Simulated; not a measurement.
# Alloy of Si and C (12 of 64 Si sites exchanged), 64 atoms, part 2 of 2

PAW.

### 3 Single point with r²SCAN

The input, in.yaml:

```yaml
crystal:
  lattice:
    - [10.048091, 0.000000, 0.000000]
    - [0.000000, 10.048091, 0.000000]
    - [0.000000, 0.000000, 10.048091]
  atoms:
    - { symbol: Si, position: [0.023535, 0.004769, 0.020750] }
    - { symbol: Si, position: [0.018914, 0.975882, 0.474253] }
    - { symbol: Si, position: [0.016311, 0.505741, 0.498442] }
    - { symbol: Si, position: [0.483893, 0.016540, 0.995519] }
    - { symbol: Si, position: [0.495662, 0.986327, 0.491449] }
    - { symbol: Si, position: [0.466593, 0.501837, 0.006935] }
    - { symbol: Si, position: [0.496422, 0.509840, 0.493212] }
    - { symbol: Si, position: [0.127217, 0.121708, 0.620463] }
    - { symbol: Si, position: [0.126506, 0.591469, 0.123207] }
    - { symbol: Si, position: [0.112070, 0.654217, 0.644522] }
    - { symbol: Si, position: [0.622294, 0.145781, 0.124097] }
    - { symbol: Si, position: [0.608500, 0.117830, 0.635346] }
    - { symbol: Si, position: [0.645547, 0.633153, 0.100399] }
    - { symbol: Si, position: [0.636633, 0.641295, 0.616532] }
    - { symbol: Si, position: [0.250973, 0.234424, 0.025961] }
    - { symbol: Si, position: [0.257632, 0.250740, 0.489665] }
    - { symbol: Si, position: [0.256627, 0.727719, 0.987400] }
    - { symbol: Si, position: [0.224908, 0.772765, 0.464058] }
    - { symbol: Si, position: [0.777823, 0.280455, 0.022705] }
    - { symbol: Si, position: [0.738057, 0.242744, 0.494984] }
    - { symbol: Si, position: [0.372903, 0.380898, 0.640096] }
    - { symbol: Si, position: [0.350155, 0.893632, 0.138281] }
    - { symbol: Si, position: [0.365406, 0.868365, 0.632854] }
    - { symbol: Si, position: [0.872740, 0.376029, 0.615745] }
    - { symbol: Si, position: [0.867569, 0.859054, 0.109027] }
    - { symbol: Si, position: [0.883994, 0.842041, 0.624139] }
    - { symbol: Si, position: [0.257507, 0.015665, 0.772356] }
    - { symbol: Si, position: [0.254872, 0.526480, 0.778661] }
    - { symbol: Si, position: [0.737554, 0.985897, 0.245978] }
    - { symbol: Si, position: [0.756542, 0.987578, 0.752291] }
    - { symbol: Si, position: [0.783312, 0.496139, 0.228300] }
    - { symbol: Si, position: [0.749427, 0.504165, 0.756500] }
    - { symbol: Si, position: [0.355259, 0.102409, 0.343654] }
    - { symbol: Si, position: [0.346957, 0.605189, 0.340533] }
    - { symbol: Si, position: [0.880543, 0.122805, 0.359742] }
    - { symbol: Si, position: [0.883424, 0.127960, 0.889158] }
    - { symbol: Si, position: [0.874732, 0.646229, 0.392904] }
    - { symbol: Si, position: [0.887186, 0.632003, 0.893495] }
    - { symbol: Si, position: [0.012433, 0.251792, 0.214756] }
    - { symbol: Si, position: [0.002991, 0.257014, 0.750323] }
    - { symbol: Si, position: [0.022529, 0.763716, 0.256371] }
    - { symbol: Si, position: [0.464139, 0.273081, 0.225949] }
    - { symbol: Si, position: [0.473372, 0.230477, 0.781542] }
    - { symbol: Si, position: [0.505573, 0.749190, 0.246382] }
    - { symbol: Si, position: [0.487456, 0.728329, 0.771579] }
    - { symbol: Si, position: [0.146488, 0.386979, 0.343873] }
    - { symbol: Si, position: [0.109674, 0.390521, 0.906481] }
    - { symbol: Si, position: [0.111467, 0.856760, 0.863690] }
    - { symbol: Si, position: [0.622743, 0.378475, 0.353692] }
    - { symbol: Si, position: [0.614304, 0.373232, 0.890398] }
    - { symbol: Si, position: [0.646941, 0.847476, 0.402274] }
    - { symbol: Si, position: [0.635597, 0.854715, 0.895070] }
    - { symbol: C, position: [0.990728, 0.494664, 0.019556] }
    - { symbol: C, position: [0.143632, 0.105600, 0.140739] }
    - { symbol: C, position: [0.763526, 0.744191, 0.993944] }
    - { symbol: C, position: [0.760249, 0.743642, 0.512696] }
    - { symbol: C, position: [0.350397, 0.390986, 0.126261] }
    - { symbol: C, position: [0.905287, 0.395507, 0.111323] }
    - { symbol: C, position: [0.219568, 0.000638, 0.243261] }
    - { symbol: C, position: [0.254709, 0.479914, 0.217448] }
    - { symbol: C, position: [0.360011, 0.128661, 0.896261] }
    - { symbol: C, position: [0.378197, 0.620367, 0.886824] }
    - { symbol: C, position: [0.987784, 0.744221, 0.759666] }
    - { symbol: C, position: [0.137440, 0.901459, 0.340150] }
  symmetry: { detect: false }
kpoints:
  mp_grid: { grid: [1, 1, 1], shift: [0.25, 0.25, 0.25] }
hamiltonian:
  xc: r2scan
scf:
  occupations: { method: fermi_dirac, width: 0.01 }
output:
  forces: true
  eigenvalues: true
  populations: true
  eigenstates: { kpoints: [[0.25, 0.25, 0.25]], e_range: [-6.0, 6.0], localisation: true }
```

Started as:

```console
> dft run in.yaml --threads 4 --pin off --max-ram 42750MiB --runs-dir r --events-out ev --progress --plain --backend cuda --devices 0, --max-vram 37GiB
```

Log:

```text
Pseudopotentials: kind: paw
Functional definition: r2SCAN
  parameter k0 = 0.174
  parameter k1 = 0.065
  parameter a1 = 4.9479
  exchange = r2scan_x(k0 = k0, k1 = k1, a1 = a1)
  correlation = r2scan_c
Crystal: 64 atoms, lattice volume = 1014.497 Å³
Basis set: ecut = 500 eV, 25677 PW (Γ), exchange–correlation on 300×300×300 points (64 copies of the dense FFT grid, shifted against one another)
Bands: 192, of which v1, the nominal top of the filled ones, is band 128 counted from 1 (127 counted from 0)
Symmetry: 1 space group operations
k-points: 1
Non-local potential: Si, projectors of the file, l = 0: 2, l = 1: 2, l = 2: 2
Non-local potential: C, projectors of the file, l = 0: 2, l = 1: 2, l = 2: 1
PAW form: soft (Blöchl's): semilocal exchange-correlation on the pseudo side does not see the compensation charge
PAW frozen core: Si, regenerated for the run's functional (the file was generated under x = pbe(κ = 0.804, μ = 0.2195149727645171), c = pbe(β = 0.06672455060314922))
PAW frozen core: C, regenerated for the run's functional (the file was generated under x = pbe(κ = 0.804, μ = 0.2195149727645171), c = pbe(β = 0.06672455060314922))
PAW one-centre angular grid: Si, 302 points (default); XC on 160 Gauss nodes
PAW one-centre angular grid: C, 302 points (default); XC on 239 of its mesh's 2573 points in the sphere
Initial density: superposition of atomic densities (neutral atoms: chi_scale 0, normalization atom), corrected by the library's trained network
Initial wavefunctions: pseudopotential atomic-orbital guess
Functional: x = r2scan, c = r2scan; τ floored in thin density (d = 2e-4 eV/Å³)
SCF iter   1: F=—  HF=-36235.520060 eV  |F-HF|=—  |Δ(HF+E_count)|=         —  Δρ=6.66e-3  dr2=6.42e-1  dr2_τ=1.68e0  ethr=1.77e-3  ⟨swp⟩=6.0  Hψ=886  notcnv=0  defer=37
preconditioner: auto → Resta (q_TF=auto, 2.169 Å⁻¹)  ε∞=4.9  [insulator: Δε(μ)=0.828 eV  Ē_g=9.415 eV  σ=0.010 eV  W_gap=1.00  n_scr=178 (ndim 8)  ℏωp=18.7 eV  f_vac=0.000  D(μ)=0.00/eV (n_scr^D=0)  ε∞_Penn≈4.9]
SCF iter   2: F=—  HF=-36236.258111 eV  |F-HF|=—  |Δ(HF+E_count)|=   7.38e-1  Δρ=4.15e-3  dr2=1.58e-1  dr2_τ=2.10e-3  ethr=2.51e-4  ⟨swp⟩=3.0  Hψ=357  notcnv=0  defer=56
SCF iter   3: F=—  HF=-36236.256625 eV  |F-HF|=—  |Δ(HF+E_count)|=   1.49e-3  Δρ=1.27e-3  dr2=2.84e-2  dr2_τ=2.04e-3  ethr=6.16e-5  ⟨swp⟩=2.0  Hψ=218  notcnv=0  defer=56
SCF iter   4: F=—  HF=-36236.253337 eV  |F-HF|=—  |Δ(HF+E_count)|=   3.29e-3  Δρ=2.56e-4  dr2=6.81e-4  dr2_τ=8.71e-5  ethr=1.11e-5  ⟨swp⟩=3.0  Hψ=274  notcnv=0  defer=56
SCF iter   5: F=—  HF=-36236.255823 eV  |F-HF|=—  |Δ(HF+E_count)|=   2.49e-3  Δρ=9.73e-5  dr2=9.76e-5  dr2_τ=3.70e-6  ethr=2.66e-7  ⟨swp⟩=2.0  Hψ=264  notcnv=0  defer=56
SCF iter   6: F=—  HF=-36236.254749 eV  |F-HF|=—  |Δ(HF+E_count)|=   1.07e-3  Δρ=2.70e-5  dr2=1.34e-5  dr2_τ=9.06e-7  ethr=3.81e-8  ⟨swp⟩=2.0  Hψ=311  notcnv=0  defer=56
SCF iter   7: F=—  HF=-36236.254750 eV  |F-HF|=—  |Δ(HF+E_count)|=   7.19e-7  Δρ=7.81e-6  dr2=9.98e-7  dr2_τ=9.42e-8  ethr=5.24e-9  ⟨swp⟩=2.0  Hψ=264  notcnv=0  defer=56
SCF iter   8: F=-36236.254750 eV  HF=-36236.254750 eV  |F-HF|=3.97e-9  |Δ(HF+E_count)|=   4.22e-8  Δρ=1.93e-6  dr2=4.61e-8  dr2_τ=3.42e-9  ethr=3.91e-11  ⟨swp⟩=14.0  Hψ=1330  notcnv=0
SCF 1 converged in 8 iterations: F = -36236.254750 eV  dr2 = 4.61e-8
NSCF: frozen V_eff on 1 k-points
SCF converged after 8 iterations
Free energy (F): -36236.254750 eV
Harris-Foulkes:  -36236.254750 eV  (|F-HF|=3.97e-9)
Internal energy: -36236.254750 eV  (E = F + TS)
E sigma→0 (E₀):  -36236.254750 eV
Fermi energy:    8.140712 eV
--- Per-component energies (eV) ---
  E_band       = 414.734422
  E_kinetic    = 3208.994734
  E_local      = -2964.866841  (includes V_loc(G=0)·N_el)
  E_nonlocal   = 1613.027236
  E_hartree    = 1007.371130
  E_xc         = -3265.202325
  E_vxc        = -3398.261828  (∫ρ·V_xc dr)
  E_paw        = -28219.895495  (= ΣΔE_a)
  E_vpaw       = -203.517755  (= ΣTr[D̂ρ^β])
  E_aug_tail   = 0.000268  (compensation charges beyond the density's cutoff)
  E_vtau       = 144.614012  (kinetic-family band-sum trace: ∫τ·v_τ [+ j·A + Jᵃ·Aᵃ] dr)
  E_ewald      = -7611.411656
  E_core_change = -4.271800  (= ΣΔE_core)
  E_smearing   = -0.000000  (= −TS)
  E_closure    = 0.000000  (closes the sum)
  Σ components = -36236.254750   (vs F -36236.254750, Δ=0.00e0)
--- Forces (eV/Å), atoms counted from 1 ---
  atom   1  Si    -0.13255888    -0.12437079    -0.15421230
  atom   2  Si    -0.02901563     0.19177217     0.04326453
  atom   3  Si    -0.14286430     0.02777424     0.01964036
  atom   4  Si     0.02842402    -0.03099498     0.08443287
  atom   5  Si     0.02938149    -0.02616786     0.09620342
  atom   6  Si     0.17447565     0.04122608    -0.10442571
  atom   7  Si     0.02594159    -0.04933300    -0.02549960
  atom   8  Si     0.04304436     0.05425421     0.03715280
  atom   9  Si     0.03766000     0.11638743    -0.01641486
  atom  10  Si    -0.01100773    -0.14688012    -0.07121605
  atom  11  Si    -0.04109946    -0.04687350     0.00014774
  atom  12  Si     0.05673893    -0.02301247    -0.04009346
  atom  13  Si    -0.06693528    -0.02053406     0.13018285
  atom  14  Si    -0.05405745    -0.14134743     0.04705564
  atom  15  Si    -0.08246030     0.06258731    -0.11413492
  atom  16  Si    -0.08764155    -0.01848074    -0.00716785
  atom  17  Si    -0.07309659     0.06281492     0.05496039
  atom  18  Si     0.13356965    -0.04665969     0.13142398
  atom  19  Si    -0.13387182    -0.12839066    -0.17780101
  atom  20  Si     0.05049474     0.04085248    -0.02705313
  atom  21  Si     0.00334496    -0.03222234    -0.04033570
  atom  22  Si     0.10905932    -0.09848892    -0.13831917
  atom  23  Si     0.08083616     0.08722428    -0.04706261
  atom  24  Si     0.03523216    -0.00335064     0.06813676
  atom  25  Si     0.07420113     0.09856388     0.14046504
  atom  26  Si    -0.06318867     0.12574779     0.04385861
  atom  27  Si    -0.11343255    -0.13047267    -0.12384774
  atom  28  Si    -0.00885491    -0.08798174    -0.06866714
  atom  29  Si     0.10550331     0.04607379     0.05195564
  atom  30  Si    -0.03026535     0.00513527     0.05339988
  atom  31  Si    -0.12380097     0.10190659     0.08932768
  atom  32  Si     0.00326501    -0.02135323    -0.05228191
  atom  33  Si    -0.00639272     0.18360660     0.16370091
  atom  34  Si     0.18794667     0.11059053     0.09544478
  atom  35  Si    -0.02580668    -0.05966889     0.01560370
  atom  36  Si     0.05824668     0.05423236    -0.06015809
  atom  37  Si     0.09662110    -0.13247534    -0.08264446
  atom  38  Si    -0.17837366    -0.01899172    -0.12169760
  atom  39  Si     0.03509650     0.00767235     0.28236787
  atom  40  Si    -0.05428766    -0.05367561     0.03397657
  atom  41  Si    -0.17969869    -0.05376123    -0.08288769
  atom  42  Si     0.16931910    -0.10083529     0.09053693
  atom  43  Si     0.09853336     0.09872596    -0.07335932
  atom  44  Si    -0.05063975    -0.04613704     0.03558448
  atom  45  Si     0.09471688     0.10281019    -0.05542894
  atom  46  Si    -0.05787444    -0.10590123     0.06138538
  atom  47  Si     0.03143512    -0.07424816    -0.14230763
  atom  48  Si     0.09713769     0.14493088     0.12666157
  atom  49  Si    -0.04624242     0.00527307     0.10081256
  atom  50  Si     0.02784247     0.01337838    -0.03829265
  atom  51  Si    -0.13428766     0.13320362    -0.13718585
  atom  52  Si    -0.04146529     0.05893209    -0.14136126
  atom  53  C      0.27158108     0.14963977    -0.13092275
  atom  54  C     -0.21514263     0.18872879    -0.27537549
  atom  55  C     -0.00303967     0.00824195     0.02643222
  atom  56  C     -0.01684573     0.01554028    -0.02868657
  atom  57  C      0.24713146    -0.22185195    -0.12106926
  atom  58  C     -0.23292238    -0.22618995     0.14453308
  atom  59  C      0.40896157     0.00433910     0.04707122
  atom  60  C     -0.21634466     0.21529323     0.27413507
  atom  61  C      0.07960063    -0.03438169    -0.07898788
  atom  62  C     -0.07786383    -0.01010053    -0.01289243
  atom  63  C      0.10261308     0.03764361    -0.06075622
  atom  64  C     -0.26659581    -0.27998069     0.26270843
  max |Σ_I F_I| component: 1.93e-5 eV/Å
--- Band table (eV) ---
  k-point 0: bands = ["-8.2554", "-7.9421", "-7.5431", "-6.8835", "-6.5975", "-6.4160", "-6.3069", "-5.8564", "-5.8183", "-4.7871", "-4.6374", "-4.3152", "-4.1058", "-3.9015", "-3.6480", "-3.5116", "-3.3171", "-3.2208", "-3.0983", "-2.8752", "-2.7593", "-2.6218", "-2.5138", "-2.3017", "-2.2070", "-2.0824", "-2.0380", "-1.8260", "-1.7653", "-1.5649", "-1.4893", "-1.3704", "-1.1286", "-0.9369", "-0.8231", "-0.6148", "-0.5233", "-0.3953", "-0.3075", "-0.2559", "-0.1333", "-0.0063", "0.1316", "0.2599", "0.3111", "0.3539", "0.5140", "0.6344", "0.6738", "0.7071", "0.8782", "0.9291", "1.0746", "1.1925", "1.4951", "1.6596", "1.7887", "1.8773", "1.9526", "2.1077", "2.2082", "2.2892", "2.3819", "2.4820", "2.5631", "2.5871", "2.6908", "2.7442", "2.8424", "2.8770", "2.9540", "3.0443", "3.1309", "3.1688", "3.3025", "3.3800", "3.5174", "3.6055", "3.6409", "3.7075", "3.7780", "3.8470", "3.9220", "3.9895", "4.0740", "4.1695", "4.2266", "4.2892", "4.3931", "4.4761", "4.5235", "4.5676", "4.6224", "4.6857", "4.6958", "4.7361", "4.8708", "4.9861", "5.0604", "5.1215", "5.1889", "5.2535", "5.2918", "5.3599", "5.4161", "5.4869", "5.5195", "5.5835", "5.6781", "5.7717", "5.8649", "5.8971", "6.0469", "6.1092", "6.1701", "6.2435", "6.2864", "6.3811", "6.5077", "6.5531", "6.6125", "6.7730", "6.8194", "6.9276", "7.0439", "7.1881", "7.6484", "7.7528", "8.5286", "8.6234", "8.7620", "8.9954", "9.0949", "9.2055", "9.2417", "9.3104", "9.4528", "9.5935", "9.7219", "9.7783", "9.9055", "9.9657", "10.0744", "10.1026", "10.1400", "10.2274", "10.2925", "10.3719", "10.4385", "10.5190", "10.5921", "10.6215", "10.6624", "10.7010", "10.8255", "10.8708", "10.9350", "10.9984", "11.0399", "11.1360", "11.1849", "11.2412", "11.2649", "11.3140", "11.3970", "11.4113", "11.4855", "11.5484", "11.6018", "11.6425", "11.6952", "11.7711", "11.8466", "11.8599", "11.9163", "11.9376", "12.0174", "12.0818", "12.1437", "12.2025", "12.2959", "12.3251", "12.3881", "12.4743", "12.5157", "12.5620", "12.6080", "12.6517", "12.7087", "12.7765", "12.7979", "12.8856"]
--- Löwdin populations: 64 sites ---
  site symbol       q [e]
     0     Si      3.7613
     1     Si      3.7237
     2     Si      4.0187
     3     Si      3.7106
     4     Si      3.9878
     5     Si      3.4478
     6     Si      3.9823
     7     Si      4.0020
     8     Si      3.4930
     9     Si      3.6912
    10     Si      3.9653
    11     Si      3.9865
    12     Si      3.7170
    13     Si      3.6929
    14     Si      3.2820
    15     Si      3.9928
    16     Si      3.7317
    17     Si      3.7398
    18     Si      3.7326
    19     Si      3.9527
    20     Si      3.9942
    21     Si      3.7205
    22     Si      4.0090
    23     Si      3.9781
    24     Si      3.7205
    25     Si      3.4244
    26     Si      3.7220
    27     Si      3.7111
    28     Si      4.0034
    29     Si      3.9949
    30     Si      3.7266
    31     Si      4.0087
    32     Si      3.7321
    33     Si      3.7478
    34     Si      3.9846
    35     Si      3.9958
    36     Si      3.6896
    37     Si      3.2353
    38     Si      3.5524
    39     Si      3.9865
    40     Si      3.8106
    41     Si      3.7386
    42     Si      3.6799
    43     Si      4.0390
    44     Si      3.7089
    45     Si      3.7107
    46     Si      3.7421
    47     Si      3.7776
    48     Si      4.0084
    49     Si      4.0314
    50     Si      3.6826
    51     Si      3.7281
    52      C      4.5705
    53      C      4.5579
    54      C      4.8479
    55      C      4.8757
    56      C      4.5704
    57      C      4.5592
    58      C      4.3331
    59      C      4.6021
    60      C      4.8432
    61      C      4.8824
    62      C      4.8397
    63      C      4.5853
  spilling = 0.010647 (of n_electrons = 256.000000)
```

Wall time 5.1 s (1 × NVIDIA H100 80GB HBM3 with 4 threads of AMD EPYC 7R13, shared host); peak host memory 2.6 GiB.

At the single k point (¼, ¼, ¼) the filled levels end at 7.753 eV and the empty ones begin at 8.529 eV, a spacing of 0.78 eV. This point lies off Γ, so the spacing can exceed the gap by much.

The states next to the gap (eigenstates.tsv), from the top filled level:

```csv
level (eV),spin,filling,atoms sharing it,main element,its share,largest atom
-0.56,both,2.00,45.0,Si,0.91,–
-0.10,both,2.00,32.0,Si,0.91,–
0.00,both,2.00,28.0,Si,0.92,–
0.78,both,0.00,42.7,Si,0.83,–
0.87,both,0.00,47.1,Si,0.87,–
1.01,both,0.00,55.8,Si,0.88,–
1.24,both,0.00,51.9,Si,0.84,–
1.34,both,0.00,56.1,Si,0.84,–
```

The largest force by r²SCAN is 0.47 eV/Å, on C64: the geometry is not this level's minimum.

### 4 Results

This closing draws on all 2 parts. Changes of volume or cell count from the first structure of part 1.

```
             level         time  top filled to lowest empty (eV)
PBEsol, relaxation   11 s (GPU)                             0.51
            r²SCAN  5.1 s (GPU)                             0.78
```

| quantity | value |
| --- | --- |
| relaxation | 10 recorded steps, 26.10 eV gained |
| largest shift | 0.52 Å (Si34 and others alike) |
| relaxed cell | a = 10.048 Å, b = 10.048 Å, c = 10.048 Å, α = 90.00°, β = 90.00°, γ = 90.00° |
| mean bonds | C–C 1.622, C–Si 1.974, Si–Si 2.326 Å |

**What this shows.** Relaxation gains 26.10 eV, with shifts up to 0.52 Å (Si34 and others alike), while the volume changes by -3.0 %. The mean lengths of the listed bonds run from C–C 1.62 Å to Si–Si 2.33 Å. With one k point the spacing samples only the states that fold onto it, so it can exceed the gap over the zone.
